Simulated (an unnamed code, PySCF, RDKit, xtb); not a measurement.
# Solving C4H9LiO, step by step, part 3 of 3

Given the formula C4H9LiO and nothing else, which arrangement of the atoms is the most stable in the gas at 298.15 K, and what are its properties?

xtb, the unnamed code and PySCF; isolated molecules. The steps go on from the part before.

## Step 15: Frequencies after a tight-binding relaxation (GFN2-xTB)

start.xyz reads:

```xyz
15
c953a
C      0.529075    -0.004390     1.439923
C      0.680621     1.520958     1.336098
C     -0.951593    -0.377001     1.268965
C      1.348715    -0.669873     0.323783
Li     1.492308    -0.925112     4.069787
O      0.976802    -0.432598     2.662268
H      0.102639     2.005782     2.138772
H      0.333305     1.917366     0.368013
H      1.738908     1.797445     1.466421
H     -1.361513    -0.053647     0.298209
H     -1.070275    -1.469055     1.350992
H     -1.545637     0.089363     2.070853
H      2.413526    -0.414683     0.444038
H      1.252582    -1.764796     0.396573
H      1.026895    -0.357760    -0.683181
```

On the command line:

```console
$ xtb start.xyz --gfn 2 --ohess tight
```

The log of the run, shortened:

```text
[...]
         ::                     SUMMARY                     ::
         :::::::::::::::::::::::::::::::::::::::::::::::::::::
         :: total energy             -17.530135093856 Eh    ::
         :: gradient norm              0.000089251006 Eh/a0 ::
         :: HOMO-LUMO gap              3.481723119071 eV    ::
         ::.................................................::
         :: SCC energy               -17.749640717250 Eh    ::
         :: -> isotropic ES            0.082432069166 Eh    ::
         :: -> anisotropic ES          0.011307999316 Eh    ::
         :: -> anisotropic XC          0.003223626128 Eh    ::
         :: -> dispersion             -0.008615523871 Eh    ::
         :: repulsion energy           0.219505623394 Eh    ::
         :: add. restraining           0.000000000000 Eh    ::
         :: total charge               0.000000000000 e     ::
         :::::::::::::::::::::::::::::::::::::::::::::::::::::
[...]
          | TOTAL ENERGY              -17.530135093856 Eh   |
          | TOTAL ENTHALPY            -17.397552703740 Eh   |
          | TOTAL FREE ENERGY         -17.436539942788 Eh   |
          | GRADIENT NORM               0.000089265100 Eh/α |
[...]
```

## Step 16: Electronic excitations (TD-B3LYP/def2-SVPD)

An in-house driver calls PySCF's response routines at TD-B3LYP/def2-SVPD; it has no typed input.

The log of the run:

```text
coarse grid: 12088 points
cycle   1  E = -240.1995441732  dE =  3.400e-01  |g| = 1.015e+00  |ddm| = 1.153e+01
cycle   2  E = -236.6542375661  dE =  3.545e+00  |g| = 3.082e+00  |ddm| = 8.733e+00
cycle   3  E = -240.3759613200  dE = -3.722e+00  |g| = 4.576e-01  |ddm| = 5.973e+00
cycle   4  E = -240.4174321690  dE = -4.147e-02  |g| = 2.118e-01  |ddm| = 1.112e+00
cycle   5  E = -240.4286023757  dE = -1.117e-02  |g| = 1.938e-02  |ddm| = 1.023e+00
cycle   6  E = -240.4286779294  dE = -7.555e-05  |g| = 8.909e-03  |ddm| = 7.157e-02
cycle   7  E = -240.4286905399  dE = -1.261e-05  |g| = 3.706e-03  |ddm| = 3.276e-02
cycle   8  E = -240.4286940794  dE = -3.539e-06  |g| = 6.670e-04  |ddm| = 8.835e-03
final grid: 115240 points
cycle   9  E = -240.4818010801  dE = -1.041e-04  |g| = 1.015e-02  |ddm| = 3.858e-01
cycle  10  E = -240.4817640262  dE =  3.705e-05  |g| = 1.721e-02  |ddm| = 4.303e-02
cycle  11  E = -240.4818200565  dE = -5.603e-05  |g| = 2.055e-03  |ddm| = 2.247e-02
cycle  12  E = -240.4818208523  dE = -7.958e-07  |g| = 7.235e-04  |ddm| = 3.661e-03
cycle  13  E = -240.4818209869  dE = -1.346e-07  |g| = 8.420e-05  |ddm| = 1.547e-03
cycle  14  E = -240.4818209885  dE = -1.563e-09  |g| = 2.967e-05  |ddm| = 2.371e-04
cycle  15  E = -240.4818209887  dE = -1.905e-10  |g| = 7.872e-06  |ddm| = 8.529e-05
converged SCF energy = -240.4818209887

Static polarisability (au): isotropic 68.467, principal 66.721 66.723 71.958

Singlet excitations
state   eV       nm        f      main configurations
  1   3.5168    352.5   0.01783   H-1->L 0.86, H->L 0.14
  2   3.5198    352.2   0.01790   H->L 0.86, H-1->L 0.14
  3   5.1129    242.5   0.00036   H-1->L+1 0.43, H->L+2 0.43
  4   5.1131    242.5   0.00036   H->L+1 0.43, H-1->L+2 0.43
  5   5.1634    240.1   0.00000   H->L+2 0.49, H-1->L+1 0.49
  6   5.5105    225.0   0.11694   H-1->L+2 0.48, H->L+1 0.48
  7   5.5111    225.0   0.03613   H-1->L+3 0.84, H->L+3 0.13
  8   5.5128    224.9   0.03412   H->L+3 0.86, H-1->L+3 0.14

Triplet excitations (Tamm-Dancoff, eV): 3.5149 3.5177 5.0106
```

The roots found:

```
excited state  energy (eV)  strength
            1        3.517    0.0178
            2        3.520    0.0179
            3        5.113    0.0004
            4        5.113    0.0004
            5        5.163    0.0000
            6        5.511    0.1169
            7        5.511    0.0361
            8        5.513    0.0341
```

## Step 17: NMR shieldings (GIAO PBE0/pcSseg-1)

An in-house driver calls PySCF's response routines at GIAO PBE0/pcSseg-1; it has no typed input.

The log of the run:

```text
coarse grid: 12088 points
cycle   1  E = -240.0520785629  dE =  3.907e-01  |g| = 9.898e-01  |ddm| = 3.062e+00
cycle   2  E = -237.3854467183  dE =  2.667e+00  |g| = 2.828e+00  |ddm| = 2.975e+00
cycle   3  E = -240.2127634584  dE = -2.827e+00  |g| = 4.319e-01  |ddm| = 2.799e+00
cycle   4  E = -240.2485458405  dE = -3.578e-02  |g| = 1.880e-01  |ddm| = 4.221e-01
cycle   5  E = -240.2570934515  dE = -8.548e-03  |g| = 1.844e-02  |ddm| = 1.528e-01
cycle   6  E = -240.2571724479  dE = -7.900e-05  |g| = 4.748e-03  |ddm| = 2.200e-02
cycle   7  E = -240.2571768882  dE = -4.440e-06  |g| = 1.275e-03  |ddm| = 4.981e-03
final grid: 115240 points
cycle   8  E = -240.3018838689  dE = -7.068e-05  |g| = 1.648e-02  |ddm| = 3.213e-02
cycle   9  E = -240.3017956624  dE =  8.821e-05  |g| = 2.764e-02  |ddm| = 3.220e-02
cycle  10  E = -240.3019320654  dE = -1.364e-04  |g| = 2.199e-03  |ddm| = 2.044e-02
cycle  11  E = -240.3019330879  dE = -1.022e-06  |g| = 6.234e-04  |ddm| = 2.354e-03
cycle  12  E = -240.3019331836  dE = -9.567e-08  |g| = 1.026e-04  |ddm| = 6.254e-04
cycle  13  E = -240.3019331857  dE = -2.111e-09  |g| = 3.651e-05  |ddm| = 1.036e-04
cycle  14  E = -240.3019331860  dE = -2.792e-10  |g| = 7.361e-06  |ddm| = 2.504e-05
converged SCF energy = -240.3019331860

GIAO shielding tensors (ppm)
atom      isotropic    diamagn.    paramagn.     s11        s22        s33       span
  0 C      119.277     239.168    -119.891    101.336    101.342    155.152     53.816
  1 C      146.734     247.438    -100.703    127.349    129.749    183.105     55.756
  2 C      146.741     247.738    -100.998    127.354    129.757    183.111     55.757
  3 C      146.737     247.783    -101.045    127.351    129.752    183.108     55.757
  4 Li      90.031     100.304     -10.272     80.981     80.981    108.132     27.151
  5 O      222.429     392.612    -170.183    182.405    182.446    302.436    120.031
  6 H       30.191      29.831       0.361     27.403     28.558     34.614      7.211
  7 H       30.144      30.258      -0.114     26.796     27.791     35.844      9.048
  8 H       30.191      29.850       0.342     27.403     28.558     34.614      7.211
  9 H       30.144      30.875      -0.731     26.797     27.792     35.844      9.048
 10 H       30.191      30.455      -0.263     27.403     28.557     34.614      7.211
 11 H       30.191      30.306      -0.114     27.402     28.557     34.614      7.212
 12 H       30.191      30.396      -0.204     27.402     28.558     34.614      7.212
 13 H       30.191      30.526      -0.334     27.403     28.557     34.614      7.211
 14 H       30.144      30.968      -0.824     26.797     27.792     35.844      9.047
```

Isotropic shieldings, averaged over atoms that the bond graph makes equivalent (absolute, not shifts):

```
                                   atoms  shielding (ppm)
                                      C1            119.3
                              C2, C3, C4            146.7
                                     Li5             90.0
                                      O6            222.4
H7, H8, H9, H10, H11, H12, H13, H14, H15            30.18
```

## Step 18: The cation at the same geometry (PBE0/def2-SVPD)

input.yaml reads:

```yaml
crystal:
  periodic: [false, false, false]
  atoms:
    - symbol: C
      position_ang: [0.529075, -0.004390, 1.439923]
    - symbol: C
      position_ang: [0.680621, 1.520958, 1.336098]
    - symbol: C
      position_ang: [-0.951593, -0.377001, 1.268965]
    - symbol: C
      position_ang: [1.348715, -0.669873, 0.323783]
    - symbol: Li
      position_ang: [1.492308, -0.925112, 4.069787]
    - symbol: O
      position_ang: [0.976802, -0.432598, 2.662268]
    - symbol: H
      position_ang: [0.102639, 2.005782, 2.138772]
    - symbol: H
      position_ang: [0.333305, 1.917366, 0.368013]
    - symbol: H
      position_ang: [1.738908, 1.797445, 1.466421]
    - symbol: H
      position_ang: [-1.361513, -0.053647, 0.298209]
    - symbol: H
      position_ang: [-1.070275, -1.469055, 1.350992]
    - symbol: H
      position_ang: [-1.545637, 0.089363, 2.070853]
    - symbol: H
      position_ang: [2.413526, -0.414683, 0.444038]
    - symbol: H
      position_ang: [1.252582, -1.764796, 0.396573]
    - symbol: H
      position_ang: [1.026895, -0.357760, -0.683181]
basis:
  gaussian:
    orbitals: def2-SVPD
total_charge: 1
magnetization:
  spin_polarized: true
  initial_magnetization: 1
hamiltonian:
  xc: pbe0
```

On the command line:

```console
$ dft run input.yaml --threads 2 --pin off --max-ram 4350MiB --events-out events.jsonl --progress --plain --runs-dir runs
```

The log of the run, shortened:

```text
Warning: RAYON_NUM_THREADS=2 ignored (pool sized by the plan → 2); use --threads N
Functional definition: PBE0
  name "PBE0"
[...]
1586 factors; their error is unknown
[...]
mean field -6527.54266631 eV, -239.8827684596 hartree, gradient 3.1e-6 eV, S^2 0.754702; 4 other end points of the search recorded, 0 dependent functions left out
reference -6527.54270846 eV, -239.8827700084 hartree; 22, 21 occupied and 165, 166 virtual orbitals, 1586 factors
Total energy: -6527.54270846 eV, -239.8827700084 hartree
```

Run time: 2.7 min. Hardware: 2 threads of Intel Xeon at 2.70GHz, shared host; peak memory 0.88 GiB.

Difference from the parent: 7.92 eV.

## Step 19: The anion at the same geometry (PBE0/def2-SVPD)

input.yaml reads:

```yaml
crystal:
  periodic: [false, false, false]
  atoms:
    - {symbol: C, position_ang: [0.529075, -0.004390, 1.439923]}
    - {symbol: C, position_ang: [0.680621, 1.520958, 1.336098]}
    - {symbol: C, position_ang: [-0.951593, -0.377001, 1.268965]}
    - {symbol: C, position_ang: [1.348715, -0.669873, 0.323783]}
    - {symbol: Li, position_ang: [1.492308, -0.925112, 4.069787]}
    - {symbol: O, position_ang: [0.976802, -0.432598, 2.662268]}
    - {symbol: H, position_ang: [0.102639, 2.005782, 2.138772]}
    - {symbol: H, position_ang: [0.333305, 1.917366, 0.368013]}
    - {symbol: H, position_ang: [1.738908, 1.797445, 1.466421]}
    - {symbol: H, position_ang: [-1.361513, -0.053647, 0.298209]}
    - {symbol: H, position_ang: [-1.070275, -1.469055, 1.350992]}
    - {symbol: H, position_ang: [-1.545637, 0.089363, 2.070853]}
    - {symbol: H, position_ang: [2.413526, -0.414683, 0.444038]}
    - {symbol: H, position_ang: [1.252582, -1.764796, 0.396573]}
    - {symbol: H, position_ang: [1.026895, -0.357760, -0.683181]}
basis:
  gaussian: {orbitals: def2-SVPD}
total_charge: -1
magnetization: {spin_polarized: true, initial_magnetization: 1}
hamiltonian: {xc: pbe0}
scf: {lower_state_search: off}
```

On the command line:

```console
$ dft run input.yaml --threads 2 --pin off --max-ram 4350MiB --events-out events.jsonl --progress --plain --runs-dir runs
```

The log of the run, shortened:

```text
Warning: RAYON_NUM_THREADS=2 ignored (pool sized by the plan → 2); use --threads N
Functional definition: PBE0
  name "PBE0"
[...]
1586 factors; their error is unknown
[...]
mean field -6535.78504265 eV, -240.1856702033 hartree, gradient 6.6e-6 eV, S^2 0.750144; 0 other end points of the search recorded, 0 dependent functions left out
reference -6535.78510148 eV, -240.1856723652 hartree; 23, 22 occupied and 164, 165 virtual orbitals, 1586 factors
Total energy: -6535.78510148 eV, -240.1856723652 hartree
Checks for a lower state left out: stability, starts, cluster_reference, orbital_swaps, neighbouring_geometries, increment
```

Wall time 6.9 s (2 threads of Intel Xeon at 2.70GHz, shared host).

Parent less the species with the added electron: 0.33 eV.

## Step 20: The triplet at the same geometry (PBE0/def2-SVPD)

Changes to input.yaml since step 19:

```diff
@@ -20,5 +20,3 @@
   gaussian: {orbitals: def2-SVPD}
-total_charge: -1
-magnetization: {spin_polarized: true, initial_magnetization: 1}
 hamiltonian: {xc: pbe0}
-scf: {lower_state_search: off}
+magnetization: {spin_polarized: true, initial_magnetization: 2}
```

On the command line:

```console
$ dft run input.yaml --threads 2 --pin off --max-ram 4350MiB --events-out events.jsonl --progress --plain --runs-dir runs
```

The log of the run, shortened:

```text
Warning: RAYON_NUM_THREADS=2 ignored (pool sized by the plan → 2); use --threads N
Functional definition: PBE0
  name "PBE0"
[...]
1586 factors; their error is unknown
[...]
mean field -6531.57331392 eV, -240.0308920272 hartree, gradient 2.6e-6 eV, S^2 2.004146; 2 other end points of the search recorded, 0 dependent functions left out
reference -6531.57337788 eV, -240.0308943775 hartree; 23, 21 occupied and 164, 166 virtual orbitals, 1586 factors
Total energy: -6531.57337788 eV, -240.0308943775 hartree
```

Wall time 96 s (2 threads of Intel Xeon at 2.70GHz, shared host); peak memory 0.89 GiB.

It lies 3.89 eV above the singlet.

## Step 21: Outcome

This closing draws on all 3 parts.

| quantity | value |
| --- | --- |
| lowest structure found | [Li][O]C(C)(C)C, singlet, C3v |
| next finalist | [Li][O][C@H](C)CC, singlet, 3.2 kcal/mol higher in G |
| share at equilibrium, among the finalists | 99.4 % |
| funnel | 71 starts, 64 minima at GFN2-xTB, 9 screening runs, 3 rescued, 6 relaxed, 4 ranked |
| harmonic wavenumbers, lowest and highest (PBE0-D3(BJ)/def2-SVP) | 131 and 3144 cm⁻¹ |
| rotational constants, same geometry | 0.1526, 0.1057, 0.1057 cm⁻¹ |
| dipole moment (PBE0/def2-SVPD) | 5.45 D |
| HOMO energy (PBE0/def2-SVPD) | -5.90 eV |
| LUMO energy (PBE0/def2-SVPD) | -1.01 eV |
| HOMO–LUMO gap (PBE0/def2-SVPD) | 4.89 eV |
| lowest excitation (TD-B3LYP/def2-SVPD) | 3.52 eV (f = 0.018) |
| lowest triplet excitation, same level, Tamm-Dancoff | 3.51 eV |
| vertical ionisation energy | 7.92 eV |
| vertical electron affinity | 0.33 eV |
| vertical triplet less singlet | +3.89 eV |

In words: The lowest structure found is `[Li][O]C(C)(C)C`. The margin of 3.2 kcal/mol over the next finalist is beyond the usual error of the last level; it says nothing of structures that weren't ranked. GFN2-xTB, HF/STO-3G, r2SCAN-D4/def2-SVP, PBE0-D3(BJ)/def2-SVP, HF/def2-SVP and MP2/def2-SVP already put its bonding pattern lowest among the structures in one piece. 2 minima inside the window were never screened. The search is not exhaustive (a finite list of starts, one conformer a finalist), so a lower isomer can't be ruled out. Patterns outside the rules of the enumeration were met only by chance. Bonds to the alkali or alkaline-earth atom are largely ionic, and its place along soft bends is ill-defined.
